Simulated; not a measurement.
# BaRe: one candidate structure, part 2 of 3

Where does BaRe go from the start given, AuCd (B19) type (Pmma, No. 51)?

DFT PBE, scalar-relativistic, plane waves, PAW.

## Step 3: Coarse relaxation

The input, input.yaml:

```yaml
crystal:
  lattice:
    - [5.3659516517, 0.0, 0.0]
    - [0.0, 3.5509974166, 0.0]
    - [0.0, 0.0, 5.4786817284]
  atoms:
    - { symbol: Ba, position: [0.75, 0.0, 0.687] }
    - { symbol: Ba, position: [0.25, 0.0, 0.313] }
    - { symbol: Re, position: [0.75, 0.5, 0.188] }
    - { symbol: Re, position: [0.25, 0.5, 0.812] }
basis:
  ecutwfc: 420
kpoints:
  mp_grid: { grid: [4, 6, 4] }
hamiltonian:
  xc: pbe
scf:
  occupations: { method: gaussian, width: 0.1 }
  lower_state_search: "off"
output:
  forces: true
  stress: true
  eigenvalues: true
relax:
  adjacent_minimum: "off"
  f_tol: 0.04
  max_steps: 70
  cell: { stress_tol: 0.4 }
```

Launch:

```sh
dft run input.yaml --threads 1 --pin off --max-ram 2560MiB --backend cpu --events-out ev --progress --plain --runs-dir out
```

Standard output:

```text
Warning: RAYON_NUM_THREADS=1 ignored (pool sized by the plan → 1); use --threads N
Engine: dft, aarch64-unknown-linux-gnu
Pseudopotentials: kind: paw
Pseudopotential: Ba, paw, valence charge 10, recommended cutoff 420 eV (normal), Ba.paw
Pseudopotential: Re, paw, valence charge 15, recommended cutoff 420 eV (normal), Re.paw
Functional definition: PBE
  parameter kappa = 0.804
  parameter beta = 0.06672455060314922
  exchange = pbe_x(kappa = kappa, mu = beta*pi^2/3)
  correlation = pbe_c(beta = beta)
Crystal: 4 atoms, lattice volume = 104.393 Å³
Basis set: ecut = 420 eV, 2005 PW (Γ), exchange–correlation on 72×48×80 points (8 copies of the dense FFT grid, shifted against one another)
Bands: 30, of which v1, the nominal top of the filled ones, is band 25 counted from 1 (24 counted from 0)
Symmetry: 8 space group operations
Space group: Pmma (ITA 51), of the structure as read, at distance tolerance 4.7e-5 Å
k-points: 36 of 96
Non-local potential: Ba, projectors of the file, l = 0: 3, l = 1: 2, l = 2: 2, l = 3: 2
Non-local potential: Re, projectors of the file, l = 0: 3, l = 1: 2, l = 2: 2, l = 3: 1
PAW form: soft (Blöchl's): semilocal exchange-correlation on the pseudo side does not see the compensation charge
PAW one-centre angular grid: Ba, 194 points (default); XC on 64 Gauss nodes
PAW one-centre angular grid: Re, 590 points (default); XC on 64 Gauss nodes
Initial density: superposition of atomic densities (neutral atoms: chi_scale 0, normalization atom), corrected by the library's trained network
Initial wavefunctions: pseudopotential atomic-orbital guess
Functional: x = pbe(κ = 0.804, μ = 0.2195149727645171), c = pbe(β = 0.06672455060314922)
SCF iter   1: F=—  HF=-33627.405431 eV  |F-HF|=—  |Δ(HF+E_count)|=         —  Δρ=6.75e-3  dr2=4.70e-2  ethr=1.77e-3  ⟨swp⟩=6.0  Hψ=4590  notcnv=0
preconditioner: auto → Kerker (q_TF=auto, 2.413 Å⁻¹)  [metal: Δε(μ)=0.017 eV  Ē_g=6.683 eV  σ=0.100 eV  W_gap=0.10  n_scr=30 (ndim 8)  ℏωp=19.9 eV  f_vac=0.000  D(μ)=10.80/eV (n_scr^D=144)]
SCF iter   2: F=—  HF=-33627.400299 eV  |F-HF|=—  |Δ(HF+E_count)|=   5.13e-3  Δρ=3.42e-3  dr2=1.19e-2  ethr=9.41e-5  ⟨swp⟩=2.0  Hψ=1594  notcnv=0
SCF iter   3: F=—  HF=-33627.399140 eV  |F-HF|=—  |Δ(HF+E_count)|=   1.16e-3  Δρ=5.69e-4  dr2=4.27e-4  ethr=2.37e-5  ⟨swp⟩=2.1  Hψ=1545  notcnv=0
SCF iter   4: F=—  HF=-33627.399121 eV  |F-HF|=—  |Δ(HF+E_count)|=   1.93e-5  Δρ=1.87e-4  dr2=3.22e-5  ethr=8.55e-7  ⟨swp⟩=2.1  Hψ=1897  notcnv=0
SCF iter   5: F=—  HF=-33627.399169 eV  |F-HF|=—  |Δ(HF+E_count)|=   4.78e-5  Δρ=5.19e-5  dr2=2.23e-6  ethr=6.44e-8  ⟨swp⟩=2.3  Hψ=1849  notcnv=0
SCF iter   6: F=—  HF=-33627.399169 eV  |F-HF|=—  |Δ(HF+E_count)|=   1.91e-7  Δρ=9.34e-6  dr2=1.04e-7  ethr=4.46e-9  ⟨swp⟩=2.4  Hψ=1970  notcnv=0
SCF iter   7: F=-33627.399169 eV  HF=-33627.399169 eV  |F-HF|=1.43e-9  |Δ(HF+E_count)|=   1.99e-8  Δρ=3.84e-6  dr2=1.05e-8  ethr=2.00e-10  ⟨swp⟩=5.6  Hψ=4322  notcnv=0
SCF 1 converged in 7 iterations: F = -33627.399169 eV  dr2 = 1.05e-8
relax step   1: F+E_penalty+E_count = -33627.39916872 eV  Δ(F+E_penalty+E_count) = +0.000e0 eV  max|allowed force component| = 1.961e0 eV/Å  Δτ_max = 0.0000 Å  P = -0.854 GPa  Ω = 104.393 Å³  (7 SCF iters, dr2 threshold 1.00e-7 eV, accepted)
Crystal: 4 atoms, lattice volume = 103.607 Å³
Basis set: ecut = 420 eV, 1985 PW (Γ), exchange–correlation on 72×48×80 points (8 copies of the dense FFT grid, shifted against one another)
Initial density: handed on by an earlier stage of this run
Initial wavefunctions: those handed on with the density
iter 1 solved again at ethr=1.02e-3 eV; its pass at ethr=3.10e-3 eV (dr2=5.08e-1 eV) is discarded
SCF iter   1: F=—  HF=-33628.373366 eV  |F-HF|=—  |Δ(HF+E_count)|=         —  Δρ=1.82e-2  dr2=5.15e-1  ethr=1.02e-3  ⟨swp⟩=1.0  Hψ=5605  notcnv=0
preconditioner: auto → Kerker (q_TF=auto, 2.416 Å⁻¹)  [metal: Δε(μ)=0.007 eV  Ē_g=6.829 eV  σ=0.100 eV  W_gap=0.04  n_scr=30 (ndim 8)  ℏωp=20.0 eV  f_vac=0.000  D(μ)=6.78/eV (n_scr^D=66)]
SCF iter   2: F=—  HF=-33628.295603 eV  |F-HF|=—  |Δ(HF+E_count)|=   7.78e-2  Δρ=9.30e-3  dr2=1.90e-1  ethr=1.02e-3  ⟨swp⟩=1.0  Hψ=1080  notcnv=0
SCF iter   3: F=—  HF=-33628.257678 eV  |F-HF|=—  |Δ(HF+E_count)|=   3.79e-2  Δρ=1.69e-3  dr2=6.59e-3  ethr=3.81e-4  ⟨swp⟩=2.2  Hψ=1542  notcnv=0
SCF iter   4: F=—  HF=-33628.256879 eV  |F-HF|=—  |Δ(HF+E_count)|=   7.99e-4  Δρ=5.60e-4  dr2=3.50e-4  ethr=1.32e-5  ⟨swp⟩=2.1  Hψ=1909  notcnv=0
SCF iter   5: F=—  HF=-33628.256952 eV  |F-HF|=—  |Δ(HF+E_count)|=   7.33e-5  Δρ=1.35e-4  dr2=2.94e-5  ethr=7.01e-7  ⟨swp⟩=2.4  Hψ=1945  notcnv=0
SCF iter   6: F=—  HF=-33628.256954 eV  |F-HF|=—  |Δ(HF+E_count)|=   1.87e-6  Δρ=3.20e-5  dr2=9.48e-7  ethr=5.88e-8  ⟨swp⟩=2.1  Hψ=1659  notcnv=0
SCF iter   7: F=-33628.256954 eV  HF=-33628.256954 eV  |F-HF|=1.90e-9  |Δ(HF+E_count)|=   3.64e-7  Δρ=7.01e-6  dr2=4.25e-8  ethr=8.00e-10  ⟨swp⟩=7.0  Hψ=5060  notcnv=0
SCF 2 converged in 7 iterations: F = -33628.256954 eV  dr2 = 4.25e-8
relax step   2: F+E_penalty+E_count = -33628.25695413 eV  Δ(F+E_penalty+E_count) = -8.578e-1 eV  max|allowed force component| = 1.931e0 eV/Å  Δτ_max = 0.1927 Å  P = -0.738 GPa  Ω = 103.607 Å³  energy of the carried Pulay correction = +1.805e-4 eV  (7 SCF iters, dr2 threshold 4.00e-7 eV, accepted)
Crystal: 4 atoms, lattice volume = 103.055 Å³
Basis set: ecut = 420 eV, 1977 PW (Γ), exchange–correlation on 72×48×80 points (8 copies of the dense FFT grid, shifted against one another)
iter 1 solved again at ethr=3.37e-4 eV; its pass at ethr=3.10e-3 eV (dr2=1.69e-1 eV) is discarded
SCF iter   1: F=—  HF=-33629.096231 eV  |F-HF|=—  |Δ(HF+E_count)|=         —  Δρ=1.61e-2  dr2=1.70e-1  ethr=3.37e-4  ⟨swp⟩=1.3  Hψ=5705  notcnv=0
preconditioner: auto → Kerker (q_TF=auto, 2.418 Å⁻¹)  [metal: Δε(μ)=0.026 eV  Ē_g=7.077 eV  σ=0.100 eV  W_gap=0.15  n_scr=30 (ndim 8)  ℏωp=20.0 eV  f_vac=0.000  D(μ)=3.96/eV (n_scr^D=34)]
SCF iter   2: F=—  HF=-33629.049764 eV  |F-HF|=—  |Δ(HF+E_count)|=   4.65e-2  Δρ=8.12e-3  dr2=4.78e-2  ethr=3.37e-4  ⟨swp⟩=2.1  Hψ=1901  notcnv=0
SCF iter   3: F=—  HF=-33629.036869 eV  |F-HF|=—  |Δ(HF+E_count)|=   1.29e-2  Δρ=1.42e-3  dr2=3.65e-3  ethr=9.57e-5  ⟨swp⟩=2.2  Hψ=1910  notcnv=0
SCF iter   4: F=—  HF=-33629.036501 eV  |F-HF|=—  |Δ(HF+E_count)|=   3.68e-4  Δρ=2.48e-4  dr2=9.30e-5  ethr=7.29e-6  ⟨swp⟩=2.1  Hψ=1959  notcnv=0
SCF iter   5: F=—  HF=-33629.036562 eV  |F-HF|=—  |Δ(HF+E_count)|=   6.09e-5  Δρ=6.27e-5  dr2=5.45e-6  ethr=1.86e-7  ⟨swp⟩=2.1  Hψ=1848  notcnv=0
SCF iter   6: F=—  HF=-33629.036562 eV  |F-HF|=—  |Δ(HF+E_count)|=   8.50e-8  Δρ=1.85e-5  dr2=4.15e-7  ethr=1.09e-8  ⟨swp⟩=2.3  Hψ=1968  notcnv=0
SCF iter   7: F=-33629.036562 eV  HF=-33629.036562 eV  |F-HF|=2.72e-9  |Δ(HF+E_count)|=   1.08e-8  Δρ=4.31e-6  dr2=2.29e-8  ethr=8.00e-10  ⟨swp⟩=6.4  Hψ=4974  notcnv=0
SCF 3 converged in 7 iterations: F = -33629.036562 eV  dr2 = 2.29e-8
relax step   3: F+E_penalty+E_count = -33629.03656178 eV  Δ(F+E_penalty+E_count) = -7.796e-1 eV  max|allowed force component| = 1.379e0 eV/Å  Δτ_max = 0.1954 Å  P = +0.877 GPa  Ω = 103.055 Å³  energy of the carried Pulay correction = +3.077e-4 eV  (7 SCF iters, dr2 threshold 4.00e-7 eV, accepted)
[... from here on, the SCF cycles and remarks between the steps are left out ...]
relax step   4: F+E_penalty+E_count = -33629.67305968 eV  Δ(F+E_penalty+E_count) = -6.365e-1 eV  max|allowed force component| = 1.146e0 eV/Å  Δτ_max = 0.1954 Å  P = +3.218 GPa  Ω = 103.257 Å³  energy of the carried Pulay correction = +2.612e-4 eV  (7 SCF iters, dr2 threshold 4.00e-7 eV, accepted)
relax step   5: F+E_penalty+E_count = -33630.30333851 eV  Δ(F+E_penalty+E_count) = -6.303e-1 eV  max|allowed force component| = 9.624e-1 eV/Å  Δτ_max = 0.0800 Å  P = +3.334 GPa  Ω = 105.296 Å³  energy of the carried Pulay correction = -2.055e-4 eV  (7 SCF iters, dr2 threshold 4.00e-7 eV, accepted)
relax step   6: F+E_penalty+E_count = -33630.72607512 eV  Δ(F+E_penalty+E_count) = -4.227e-1 eV  max|allowed force component| = 5.076e-1 eV/Å  Δτ_max = 0.0320 Å  P = +1.606 GPa  Ω = 107.880 Å³  energy of the carried Pulay correction = -7.836e-4 eV  (7 SCF iters, dr2 threshold 4.00e-7 eV, accepted)
relax step   7: F+E_penalty+E_count = -33630.95571799 eV  Δ(F+E_penalty+E_count) = -2.296e-1 eV  max|allowed force component| = 9.340e-1 eV/Å  Δτ_max = 0.0600 Å  P = +1.283 GPa  Ω = 109.284 Å³  energy of the carried Pulay correction = -1.092e-3 eV  (8 SCF iters, dr2 threshold 4.00e-7 eV, accepted)
relax step   8: F+E_penalty+E_count = -33631.11198212 eV  Δ(F+E_penalty+E_count) = -1.563e-1 eV  max|allowed force component| = 7.148e-1 eV/Å  Δτ_max = 0.0717 Å  P = +3.650 GPa  Ω = 111.578 Å³  energy of the carried Pulay correction = -1.587e-3 eV  (9 SCF iters, dr2 threshold 4.00e-7 eV, accepted)
relax step   9: F+E_penalty+E_count = -33631.20778410 eV  Δ(F+E_penalty+E_count) = -9.580e-2 eV  max|allowed force component| = 2.818e-2 eV/Å  Δτ_max = 0.0536 Å  P = -0.058 GPa  Ω = 118.059 Å³  energy of the carried Pulay correction = -2.931e-3 eV  (8 SCF iters, dr2 threshold 4.00e-7 eV, accepted)
relax step  10: F+E_penalty+E_count = -33631.21174266 eV  Δ(F+E_penalty+E_count) = -3.959e-3 eV  max|allowed force component| = 3.279e-2 eV/Å  Δτ_max = 0.0132 Å  P = +0.131 GPa  Ω = 118.738 Å³  energy of the carried Pulay correction = -3.068e-3 eV  (8 SCF iters, dr2 threshold 4.00e-7 eV, accepted)
relax step  11: F+E_penalty+E_count = -33631.21812146 eV  Δ(F+E_penalty+E_count) = -6.379e-3 eV  max|allowed force component| = 1.452e-1 eV/Å  Δτ_max = 0.0596 Å  P = +0.678 GPa  Ω = 122.211 Å³  energy of the carried Pulay correction = -3.753e-3 eV  (8 SCF iters, dr2 threshold 4.00e-7 eV, accepted)
relax step  12: F+E_penalty+E_count = -33631.27614118 eV  Δ(F+E_penalty+E_count) = -5.802e-2 eV  max|allowed force component| = 6.427e-2 eV/Å  Δτ_max = 0.0257 Å  P = +0.373 GPa  Ω = 123.773 Å³  energy of the carried Pulay correction = -4.054e-3 eV  (9 SCF iters, dr2 threshold 4.00e-7 eV, accepted)
relax step  13: F+E_penalty+E_count = -33631.27421104 eV  Δ(F+E_penalty+E_count) = +1.930e-3 eV  max|allowed force component| = 1.522e-2 eV/Å  Δτ_max = 0.0496 Å  P = -0.468 GPa  Ω = 126.546 Å³  energy of the carried Pulay correction = -4.579e-3 eV  (9 SCF iters, dr2 threshold 4.00e-7 eV, rejected (line search))
relax step  14: F+E_penalty+E_count = -33631.28337046 eV  Δ(F+E_penalty+E_count) = -7.229e-3 eV  max|allowed force component| = 9.411e-3 eV/Å  Δτ_max = 0.0224 Å  P = +0.097 GPa  Ω = 124.762 Å³  energy of the carried Pulay correction = -4.242e-3 eV  (11 SCF iters, accepted)
relax step  15: F+E_penalty+E_count = -33631.43955926 eV  Δ(F+E_penalty+E_count) = -1.562e-1 eV  max|allowed force component| = 1.264e-2 eV/Å  Δτ_max = 0.0000 Å  P = +1.901 GPa  Ω = 124.762 Å³  stress off target by 2.83e0 GPa  SCF on the basis re-selected at this cell (its energy is not comparable with the rows above)  (7 SCF iters)
relax step  16: F+E_penalty+E_count = -33631.50639543 eV  Δ(F+E_penalty+E_count) = -6.684e-2 eV  max|allowed force component| = 2.278e-2 eV/Å  Δτ_max = 0.0398 Å  P = +1.516 GPa  Ω = 128.536 Å³  energy of the carried Pulay correction = -8.715e-4 eV  (7 SCF iters, dr2 threshold 4.00e-7 eV, accepted)
relax step  17: F+E_penalty+E_count = -33631.58827085 eV  Δ(F+E_penalty+E_count) = -8.188e-2 eV  max|allowed force component| = 3.751e-2 eV/Å  Δτ_max = 0.0508 Å  P = +0.998 GPa  Ω = 134.735 Å³  energy of the carried Pulay correction = -2.562e-3 eV  (7 SCF iters, dr2 threshold 4.00e-7 eV, accepted)
relax step  18: F+E_penalty+E_count = -33631.64438005 eV  Δ(F+E_penalty+E_count) = -5.611e-2 eV  max|allowed force component| = 1.143e-1 eV/Å  Δτ_max = 0.0753 Å  P = +0.876 GPa  Ω = 142.324 Å³  energy of the carried Pulay correction = -5.125e-3 eV  (7 SCF iters, dr2 threshold 4.00e-7 eV, accepted)
relax step  19: F+E_penalty+E_count = -33631.66020063 eV  Δ(F+E_penalty+E_count) = -1.582e-2 eV  max|allowed force component| = 2.310e-1 eV/Å  Δτ_max = 0.0118 Å  P = -0.735 GPa  Ω = 149.677 Å³  energy of the carried Pulay correction = -8.173e-3 eV  (7 SCF iters, dr2 threshold 4.00e-7 eV, accepted)
relax step  20: F+E_penalty+E_count = -33631.67616053 eV  Δ(F+E_penalty+E_count) = -1.596e-2 eV  max|allowed force component| = 8.081e-2 eV/Å  Δτ_max = 0.0598 Å  P = -0.291 GPa  Ω = 153.761 Å³  energy of the carried Pulay correction = -9.921e-3 eV  (7 SCF iters, dr2 threshold 4.00e-7 eV, accepted)
relax step  21: F+E_penalty+E_count = -33631.67813981 eV  Δ(F+E_penalty+E_count) = -1.979e-3 eV  max|allowed force component| = 8.620e-3 eV/Å  Δτ_max = 0.0070 Å  P = -0.002 GPa  Ω = 152.240 Å³  energy of the carried Pulay correction = -9.270e-3 eV  (6 SCF iters, dr2 threshold 4.00e-7 eV, accepted)
Basis set: ecut = 420 eV, 2997 PW (Γ), exchange–correlation on 60×64×108 points (8 copies of the dense FFT grid, shifted against one another)
iter 1 solved again at ethr=6.42e-7 eV; its pass at ethr=3.10e-3 eV (dr2=3.21e-4 eV) is discarded
SCF iter   1: F=—  HF=-33631.696543 eV  |F-HF|=—  |Δ(HF+E_count)|=         —  Δρ=4.32e-4  dr2=5.37e-5  ethr=6.42e-7  ⟨swp⟩=3.2  Hψ=7909  notcnv=0
preconditioner: auto → LDOS  [metal: Δε(μ)=0.033 eV  Ē_g=7.507 eV  σ=0.100 eV  W_gap=0.18  n_scr=36 (ndim 8)  ℏωp=16.5 eV  f_vac=0.066  D(μ)=5.94/eV (n_scr^D=46)  β→1.0]
SCF iter   2: F=—  HF=-33631.696713 eV  |F-HF|=—  |Δ(HF+E_count)|=   1.70e-4  Δρ=7.77e-5  dr2=9.79e-6  ethr=1.07e-7  ⟨swp⟩=2.0  Hψ=1996  notcnv=0
SCF iter   3: F=—  HF=-33631.696709 eV  |F-HF|=—  |Δ(HF+E_count)|=   4.09e-6  Δρ=2.98e-5  dr2=3.53e-6  ethr=1.96e-8  ⟨swp⟩=2.0  Hψ=1991  notcnv=0
SCF iter   4: F=—  HF=-33631.696711 eV  |F-HF|=—  |Δ(HF+E_count)|=   2.17e-6  Δρ=1.38e-5  dr2=5.22e-7  ethr=7.06e-9  ⟨swp⟩=1.8  Hψ=1484  notcnv=0
SCF iter   5: F=—  HF=-33631.696711 eV  |F-HF|=—  |Δ(HF+E_count)|=   7.19e-8  Δρ=3.50e-6  dr2=5.83e-8  ethr=1.04e-9  ⟨swp⟩=2.1  Hψ=1702  notcnv=0
SCF iter   6: F=-33631.696711 eV  HF=-33631.696711 eV  |F-HF|=5.17e-10  |Δ(HF+E_count)|=   5.08e-9  Δρ=5.19e-7  dr2=1.03e-9  ethr=5.12e-12  ⟨swp⟩=4.9  Hψ=5079  notcnv=0
SCF 22 converged in 6 iterations: F = -33631.696711 eV  dr2 = 1.03e-9
relax step  22: F+E_penalty+E_count = -33631.69671105 eV  Δ(F+E_penalty+E_count) = -1.857e-2 eV  max|allowed force component| = 5.086e-3 eV/Å  Δτ_max = 0.0000 Å  P = +0.150 GPa  Ω = 152.240 Å³  stress off target by 3.93e-1 GPa  SCF on the basis re-selected at this cell (its energy is not comparable with the rows above)  (6 SCF iters)
basis re-selected at this cell: Δ(F+E_penalty+E_count) = -1.857e-2 eV, ΔP = +0.152 GPa vs the last step (what re-selecting the basis moved, of the pressure what is left beyond the Pulay correction that the steps carried, after the strain that the cell walked since its last selection, with what the two solves' SCF thresholds leave and, on support functions, any second-order correction that the steps lacked; it is no measure of the basis error at this ecutwfc). The dense FFT grid was sized anew with the basis: this SCF ran on 30×32×54 points, the steps before it on 30×30×45, so part of this shift can come from that change (see relax.cell in the input reference). This SCF's stress stands 3.93e-1 GPa from its target on what of the cell is left free (relax.cell.stress_tol is 4.00e-1 GPa) and its largest allowed force component is 5.09e-3 eV/Å (relax.f_tol is 4.00e-2 eV/Å): within both
SCF converged after 6 iterations
Free energy (F): -33631.696711 eV
Harris-Foulkes:  -33631.696711 eV  (|F-HF|=5.17e-10)
Internal energy: -33631.667039 eV  (E = F + TS)
E sigma→0 (E₀):  -33631.681875 eV
Entropy (-TS):   -0.029672 eV (-7.418 meV/atom)
Fermi energy:    8.974642 eV
--- Per-component energies (eV) ---
  E_band       = -665.046723
  E_kinetic    = 1414.374663
  E_local      = -5848.918245  (includes V_loc(G=0)·N_el)
  E_nonlocal   = 223.013547
  E_hartree    = 2390.368838
  E_xc         = -1138.148472
  E_vxc        = -871.970243  (∫ρ·V_xc dr)
  E_paw        = -27772.862175  (= ΣΔE_a)
  E_vpaw       = -362.281458  (= ΣTr[D̂ρ^β])
  E_aug_tail   = -0.000157  (compensation charges beyond the density's cutoff)
  E_ewald      = -2899.495039
  E_smearing   = -0.029672  (= −TS)
  E_closure    = -0.000000  (closes the sum)
  Σ components = -33631.696711   (vs F -33631.696711, Δ=0.00e0)
--- Forces (eV/Å), atoms counted from 1 ---
  atom   1  Ba     0.00000000     0.00000000    -0.00351180
  atom   2  Ba     0.00000000     0.00000000     0.00351180
  atom   3  Re     0.00000000     0.00000000     0.00508612
  atom   4  Re     0.00000000     0.00000000    -0.00508612
  max |Σ_I F_I| component: 0.00e0 eV/Å
--- Stress (GPa, compression-positive) ---
       -0.029689       0.000000       0.000000
        0.000000       0.086973       0.000000
        0.000000       0.000000       0.392535
  P = ⅓ Tr σ = 0.1499 GPa (1.499 kbar)
--- Band table (eV; the first three rows and the last of 36) ---
  k-point 0: bands = ["-70.3768", "-70.1482", "-33.2919", "-32.2663", "-32.2661", "-32.0517", "-31.9828", "-31.4743", "-18.7710", "-18.7278", "-4.3957", "-3.9767", "-3.9515", "-3.9156", "-3.8648", "-3.8188", "3.8786", "5.9556", "6.2565", "6.6367", "7.2659", "7.9334", "8.0365", "8.1362", "8.4200", "8.7157", "9.2238", "9.9661", "10.7880", "11.0949"]
  k-point 1: bands = ["-70.3768", "-70.1482", "-33.2919", "-32.2663", "-32.2661", "-32.0517", "-31.9827", "-31.4743", "-18.7659", "-18.7329", "-4.3336", "-3.9750", "-3.9534", "-3.9378", "-3.9030", "-3.8318", "3.9367", "5.9560", "6.3377", "6.6426", "7.1283", "7.9362", "8.0617", "8.2195", "8.4175", "8.7110", "8.8773", "10.2227", "10.7796", "10.8363"]
  k-point 2: bands = ["-70.3768", "-70.1482", "-33.2919", "-32.2663", "-32.2661", "-32.0517", "-31.9827", "-31.4743", "-18.7584", "-18.7406", "-4.2309", "-4.0512", "-3.9729", "-3.9556", "-3.8817", "-3.8535", "3.9968", "5.9564", "6.4686", "6.6310", "6.9536", "7.9391", "8.0887", "8.4135", "8.4443", "8.5044", "8.7063", "10.3875", "10.5626", "10.7713"]
  k-point 35: bands = ["-70.2634", "-70.2634", "-32.7988", "-32.7988", "-32.1270", "-32.1270", "-31.7475", "-31.7475", "-18.7151", "-18.7151", "-4.3210", "-4.3210", "-4.1269", "-4.1269", "-3.9815", "-3.9815", "5.2685", "5.2685", "6.6681", "6.6681", "6.7812", "6.7812", "8.7522", "8.7522", "9.2915", "9.2915", "10.3087", "10.3087", "10.4699", "10.4699"]
--- Relaxed structure (20 steps of the walk, 19 accepted, 2 SCFs on fresh bases) ---
  F+E_penalty+E_count = -33631.69671105 eV   max|allowed force component| = 5.086e-3 eV/Å   (the final SCF, on the basis selected at the relaxed cell)
  cell:  # Å, volume = 152.2402 Å³
    - [4.278227714705992, 0.0, 0.0]
    - [0.0, 4.638359750250455, 0.0]
    - [0.0, 0.0, 7.671863703627091]
  atoms:
    - { symbol: Ba, position: [0.75, -1.2711635007269422e-36, 0.7606805097305744] }
    - { symbol: Ba, position: [0.25, 4.237211669089807e-37, 0.23931949026942542] }
    - { symbol: Re, position: [0.75, 0.5, 0.067562363789889] }
    - { symbol: Re, position: [0.25, 0.5, 0.932437636210111] }
```

It took 2.7 min on 1 thread of Arm Neoverse V2, shared host; peak memory 0.47 GiB.

Relaxation path:

```csv
step,E - E(step 1) (eV/cell),largest force component (eV/Å),pressure (GPa),volume (Å³)
1,0.0000,1.9610,-0.85,104.39
2,-0.8578,1.9308,-0.74,103.61
3,-1.6374,1.3792,0.88,103.06
4,-2.2739,1.1464,3.22,103.26
5,-2.9042,0.9624,3.33,105.30
6,-3.3269,0.5076,1.61,107.88
7,-3.5565,0.9340,1.28,109.28
8,-3.7128,0.7148,3.65,111.58
9,-3.8086,0.0282,-0.06,118.06
10,-3.8126,0.0328,0.13,118.74
11,-3.8190,0.1452,0.68,122.21
12,-3.8770,0.0643,0.37,123.77
13,-3.8750,0.0152,-0.47,126.55
14,-3.8842,0.0094,0.10,124.76
15,-4.0404,0.0126,1.90,124.76
16,-4.1072,0.0228,1.52,128.54
17,-4.1891,0.0375,1.00,134.73
18,-4.2452,0.1143,0.88,142.32
19,-4.2610,0.2310,-0.73,149.68
20,-4.2770,0.0808,-0.29,153.76
21,-4.2790,0.0086,0.00,152.24
22,-4.2975,0.0051,0.15,152.24
```

Step 1 is the start. Steps 15, 22 each repeat the geometry before them on a plane-wave basis chosen anew, so the energy can jump there without any move. Step 13 was tried and not accepted.

|  | before | after | change |
| --- | --- | --- | --- |
| a (Å) | 5.366 | 4.278 | -20.3 % |
| b (Å) | 3.551 | 4.638 | +30.6 % |
| c (Å) | 5.479 | 7.672 | +40.0 % |
| volume (Å³/atom) | 26.10 | 38.06 | +45.8 % |
| shortest distance (Å) | 3.260 | 2.377 | -27.1 % |
| space group (0.01 Å) | Pmma | Pmma | same |

Forces and stress were held to the start's 8 operations: a distortion of lower symmetry was not tested.

[end of part 2 of 3]
